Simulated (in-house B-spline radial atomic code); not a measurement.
# Db⁵⁹⁺: starting-point dependence of G0W0 and RPA

Aim: see how far the highest quasi-particle level and the RPA correlation energy of Db⁵⁹⁺ depend on the orbitals that they are built on.

Program: an in-house B-spline radial atomic code, version 1. Level of theory: RPA, second order, AC-SOSEX and G0W0 (contour deformation) on a scalar-relativistic mean field, all electrons; no spin-orbit coupling, Breit or QED terms, no two-electron picture change. These are calculated values, not measurements, unless marked.

### Step 1. What is computed

```
element       : dubnium (Z = 105)
charge        : +59
electrons     : 46
configuration : [Kr] 4d10
Hamiltonian   : scalar-relativistic (spin-free one-electron X2C), finite nucleus
starts        : Hartree-Fock, PBE, CAM-B3LYP, BLYP, exchange-only LDA
```

The outer shells:

Db59+
```
[Kr] core
4d [↑↓][↑↓][↑↓][↑↓][↑↓]
```

### Step 2. The run with the Hartree-Fock start

The run's settings:

```ini
Z = 105
electrons = 46.0
configuration = [Kr] 4d10
hamiltonian = x2c
method = hf
lmax = 9
rms_radius = 5.959947587995139
spin_polarised = False
box_radius = 1.86
intervals = 59
```

Launch:

```
> python run_gw.py task.json out
```

The settings of every run stand in task.json; they run in order.

Main fields of the result record, rounded:

```text
{
  "status": "converged",
  "energies [hartree]": {
    "mean_field": -36872.71954,
    "exx_total": -36872.71954,
    "exchange": -484.7358249,
    "rpa": -4.5135892,
    "rpa_summed": -4.4360209,
    "direct_second_order": -4.7369007,
    "second_order_exchange": 1.3261562,
    "sosex": 1.2951883
  },
  "rpa_by_multipole [hartree]": [-0.862385, -1.72487, -0.720431, -0.51055, -0.273129, -0.179891, -0.0863668, -0.0480579, -0.020276, -0.00783895, -0.00188869, -0.000341471],
  "polarisability [bohr^3: independent particles, RPA]": [0.0136151, 0.0102245],
  "gap [hartree]": 18.90864,
  "levels [hartree]": [
    {"name": "4d", "occ": 1, "e": -147.8767, "sx": -7.297924, "vxc": -7.297924, "sc": -0.01982091, "z": 0.9948814, "qp": -147.9007, "tail": -0.004153291},
    {"name": "3d", "occ": 1, "e": -311.8994, "sx": -15.48411, "vxc": -15.48411, "sc": 0.4030621, "z": 0.9686822, "qp": -311.5002, "tail": -0.003891936},
    {"name": "4f", "occ": 0, "e": -128.9681, "sx": -3.497104, "vxc": -3.497104, "sc": -0.166194, "z": 0.9961812, "qp": -129.1398, "tail": -0.005579012}
  ]
}
```

It took 3.3 s on 1 thread, shared host.

In the record, exx_total is the Hartree-Fock functional on the start's orbitals, rpa_summed the RPA energy up to lmax and rpa the same with the tail beyond it, gap the smallest same-spin excitation energy of the start. For a level, e is the start's value, sx and sc the exchange and correlation self-energies, vxc the start's own term, z the quasi-particle weight, and qp = e + sx − vxc + sc + tail. Deeper levels of weight under 0.85 meet poles of the self-energy and are not shown.

The 4d level moves from -4023.93 to -4024.58 eV (weight 0.99).

The largest part of the RPA energy comes from multipole 1 (39 % of the sum).

### Step 3. The run with the PBE start

Settings: those of step 2 with these lines changed.

```diff
@@ -4,3 +4,3 @@
 hamiltonian = x2c
-method = hf
+method = pbe,pbe
 lmax = 9
```

Main fields:

```text
{
  "status": "converged",
  "energies [hartree]": {
    "mean_field": -36881.8704,
    "exx_total": -36872.6603,
    "exchange": -484.7135522,
    "rpa": -4.6871872,
    "rpa_summed": -4.609059,
    "direct_second_order": -4.9565162,
    "second_order_exchange": 1.3756652,
    "sosex": 1.3388739
  },
  "rpa_by_multipole [hartree]": [-0.886144, -1.82318, -0.741439, -0.527333, -0.27932, -0.185005, -0.0875295, -0.04853, -0.0204395, -0.00789496, -0.00190102, -0.000343573],
  "polarisability [bohr^3: independent particles, RPA]": [0.0161587, 0.0115018],
  "gap [hartree]": 15.30284,
  "levels [hartree]": [
    {"name": "4d", "occ": 1, "e": -146.1919, "sx": -7.318713, "vxc": -5.640721, "sc": -0.01460376, "z": 0.9936121, "qp": -147.8887, "tail": -0.004183296},
    {"name": "4p", "occ": 1, "e": -165.5466, "sx": -8.758909, "vxc": -5.974652, "sc": -0.6538048, "z": 0.8512341, "qp": -168.9878, "tail": -0.003152291},
    {"name": "4s", "occ": 1, "e": -188.7679, "sx": -10.07046, "vxc": -6.608673, "sc": -0.5389078, "z": 0.9241032, "qp": -192.7718, "tail": -0.003221151},
    {"name": "3d", "occ": 1, "e": -307.3445, "sx": -15.4659, "vxc": -10.9252, "sc": 0.4784448, "z": 0.9433411, "qp": -311.4106, "tail": -0.003811204},
    {"name": "4f", "occ": 0, "e": -130.8891, "sx": -3.525885, "vxc": -5.46556, "sc": -0.1752641, "z": 0.9954076, "qp": -129.1303, "tail": -0.005644073}
  ]
}
```

Run time: 3.4 s. Hardware: 1 thread, shared host.

Highest level 4d: -3978.08 eV in the start, -4024.26 eV after G0W0, weight 0.99.

### Step 4. The run with the CAM-B3LYP start

Settings: those of step 3 with these lines changed.

```diff
@@ -4,3 +4,3 @@
 hamiltonian = x2c
-method = pbe,pbe
+method = camb3lyp
 lmax = 9
```

Main fields:

```text
{
  "status": "converged",
  "energies [hartree]": {
    "mean_field": -36882.606,
    "exx_total": -36872.67831,
    "exchange": -484.7292081,
    "rpa": -4.6454133,
    "rpa_summed": -4.5674118,
    "direct_second_order": -4.902079,
    "second_order_exchange": 1.3635734,
    "sosex": 1.3283689
  },
  "rpa_by_multipole [hartree]": [-0.881403, -1.79813, -0.736661, -0.523333, -0.277916, -0.183748, -0.0872674, -0.0484239, -0.0204028, -0.00788233, -0.00189821, -0.00034308],
  "polarisability [bohr^3: independent particles, RPA]": [0.0154555, 0.0111635],
  "gap [hartree]": 16.15011,
  "levels [hartree]": [
    {"name": "4d", "occ": 1, "e": -146.6026, "sx": -7.315059, "vxc": -6.047531, "sc": -0.01588817, "z": 0.993951, "qp": -147.8902, "tail": -0.004176074},
    {"name": "4s", "occ": 1, "e": -189.5158, "sx": -10.06512, "vxc": -7.350436, "sc": -0.6736585, "z": 0.8996311, "qp": -192.9073, "tail": -0.003129854},
    {"name": "3d", "occ": 1, "e": -308.3234, "sx": -15.46952, "vxc": -11.90924, "sc": 0.4633787, "z": 0.9758215, "qp": -311.4243, "tail": -0.003929986},
    {"name": "4f", "occ": 0, "e": -130.4525, "sx": -3.520755, "vxc": -5.019975, "sc": -0.1734693, "z": 0.9956093, "qp": -129.1324, "tail": -0.005630086}
  ]
}
```

It took 3.7 s on 1 thread, shared host.

Highest level 4d: -3989.26 eV in the start, -4024.30 eV after G0W0, weight 0.99.

### Step 5. The run with the BLYP start

Settings: those of step 4 with these lines changed.

```diff
@@ -4,3 +4,3 @@
 hamiltonian = x2c
-method = camb3lyp
+method = b88,lyp
 lmax = 9
```

Main fields:

```text
{
  "status": "converged",
  "energies [hartree]": {
    "mean_field": -36883.93525,
    "exx_total": -36872.65687,
    "exchange": -484.7251924,
    "rpa": -4.6877269,
    "rpa_summed": -4.6096066,
    "direct_second_order": -4.9571883,
    "second_order_exchange": 1.3757742,
    "sosex": 1.3389671
  },
  "rpa_by_multipole [hartree]": [-0.886535, -1.82338, -0.74146, -0.527323, -0.279303, -0.184989, -0.0875201, -0.048525, -0.0204375, -0.00789418, -0.00190082, -0.000343528],
  "polarisability [bohr^3: independent particles, RPA]": [0.0161672, 0.011507],
  "gap [hartree]": 15.29317,
  "levels [hartree]": [
    {"name": "4d", "occ": 1, "e": -146.1745, "sx": -7.318913, "vxc": -5.624147, "sc": -0.01445625, "z": 0.9936075, "qp": -147.8879, "tail": -0.00418232},
    {"name": "4p", "occ": 1, "e": -165.5242, "sx": -8.758776, "vxc": -5.953086, "sc": -0.6494548, "z": 0.8525078, "qp": -168.9825, "tail": -0.003155131},
    {"name": "4s", "occ": 1, "e": -188.7471, "sx": -10.07124, "vxc": -6.589503, "sc": -0.5360981, "z": 0.9245372, "qp": -192.7681, "tail": -0.003221986},
    {"name": "3d", "occ": 1, "e": -307.3494, "sx": -15.46597, "vxc": -10.93389, "sc": 0.489601, "z": 0.963817, "qp": -311.3958, "tail": -0.003884763},
    {"name": "4f", "occ": 0, "e": -130.8813, "sx": -3.526147, "vxc": -5.458581, "sc": -0.1753547, "z": 0.9954037, "qp": -129.1299, "tail": -0.00564333}
  ]
}
```

It took 3.3 s on 1 thread, shared host.

G0W0 moves 4d down by 46.6 eV, to -4024.23 eV.

### Step 6. The run with the exchange-only LDA start

Settings: those of step 5 with these lines changed.

```diff
@@ -4,3 +4,3 @@
 hamiltonian = x2c
-method = b88,lyp
+method = lda,
 lmax = 9
```

Main fields:

```text
{
  "status": "converged",
  "energies [hartree]": {
    "mean_field": -36851.96806,
    "exx_total": -36872.65755,
    "exchange": -484.4498253,
    "rpa": -4.6888407,
    "rpa_summed": -4.6107398,
    "direct_second_order": -4.9588622,
    "second_order_exchange": 1.3757901,
    "sosex": 1.3389165
  },
  "rpa_by_multipole [hartree]": [-0.88711, -1.82397, -0.741504, -0.527344, -0.279272, -0.184958, -0.0874978, -0.0485128, -0.0204328, -0.00789249, -0.00190025, -0.000343407],
  "polarisability [bohr^3: independent particles, RPA]": [0.0162021, 0.0115254],
  "gap [hartree]": 15.24921,
  "levels [hartree]": [
    {"name": "4d", "occ": 1, "e": -146.0424, "sx": -7.319013, "vxc": -5.480032, "sc": -0.01347586, "z": 0.9935895, "qp": -147.8991, "tail": -0.004179617},
    {"name": "4p", "occ": 1, "e": -165.3511, "sx": -8.756137, "vxc": -5.765353, "sc": -0.6205839, "z": 0.8610555, "qp": -168.9657, "tail": -0.003180004},
    {"name": "4s", "occ": 1, "e": -188.5094, "sx": -10.06857, "vxc": -6.335481, "sc": -0.5176118, "z": 0.9276002, "qp": -192.7633, "tail": -0.003230389},
    {"name": "3d", "occ": 1, "e": -307.2065, "sx": -15.46191, "vxc": -10.75456, "sc": 0.4918641, "z": 0.9642744, "qp": -311.4258, "tail": -0.003886826},
    {"name": "4f", "occ": 0, "e": -130.7932, "sx": -3.526854, "vxc": -5.360045, "sc": -0.1751629, "z": 0.9953912, "qp": -129.1408, "tail": -0.005641814}
  ]
}
```

Wall time 3.3 s (1 thread, shared host).

G0W0 moves 4d down by 50.5 eV, to -4024.54 eV.

### Step 7. All runs in one table

| start | level | mean field (eV) | G0W0 (eV) | weight | RPA (hartree) | RPA+SOSEX (hartree) | α, direct RPA (bohr³) | time | miss (eV) |
| --- | --- | --- | --- | --- | --- | --- | --- | --- | --- |
| Hartree-Fock | 4d | -4023.93 | -4024.58 | 0.995 | -4.51359 | -3.21840 | 0.01022 | 3.3 s | +49.6 |
| PBE | 4d | -3978.08 | -4024.26 | 0.994 | -4.68719 | -3.34831 | 0.01150 | 3.4 s | +49.3 |
| CAM-B3LYP | 4d | -3989.26 | -4024.30 | 0.994 | -4.64541 | -3.31704 | 0.01116 | 3.7 s | +49.3 |
| BLYP | 4d | -3977.61 | -4024.23 | 0.994 | -4.68773 | -3.34876 | 0.01151 | 3.3 s | +49.2 |
| exchange-only LDA | 4d | -3974.02 | -4024.54 | 0.994 | -4.68884 | -3.34992 | 0.01153 | 3.3 s | +49.5 |

The miss is the G0W0 removal energy (the level with its sign changed) less the tabulated theoretical ionisation energy, 3975.0 ± 7 eV. Times are single runs on a shared host.

### Step 8. Results

| quantity | value |
| --- | --- |
| highest level, mean field (range over the runs) | -4023.93 to -3974.02 eV |
| highest level, G0W0 (range over the runs) | -4024.58 to -4024.23 eV |
| RPA correlation energy | -4.689 to -4.514 hartree |
| RPA+SOSEX | -3.3499 to -3.2184 hartree |
| tabulated theoretical ionisation energy (4d shell) | 3975.0 ± 7 eV (NIST Atomic Spectra Database, ionization energies) |
| G0W0 removal energy less that value | +49.2 to +49.6 eV |

The starts spread the highest level over 49.9 eV; after G0W0 0.35 eV remain, 0.70 % of that. On the semilocal starts the correction is downwards, 46 to 51 eV, since their self-interaction lifts occupied levels. RPA gives the most correlation on exchange-only LDA and the least on Hartree-Fock (3.7 % apart); over the runs it loosely follows the gap of the start, as smaller excitation energies give more correlation. The tabulated theoretical ionisation energy is 3975.0 ± 7 eV. G0W0 is off by about +49.3 eV (+1.2 %) in every run shown, whatever the start. Without spin-orbit coupling the level is the average over j, while the tabulated threshold takes the electron from j = 5/2, which is bound less; that pushes the computed values up by a part of the shell's splitting. Read as a removal energy, the bare PBE level is off by +3.08 eV (+0.078 %) and the nearest bare level, exchange-only LDA's, by -0.983 eV, nearer than G0W0, but by cancellation: self-interaction lowers its value while this Hamiltonian leaves the G0W0 value too high. Spin-orbit coupling, which splits the 4d shell strongly in so heavy an element, is left out.
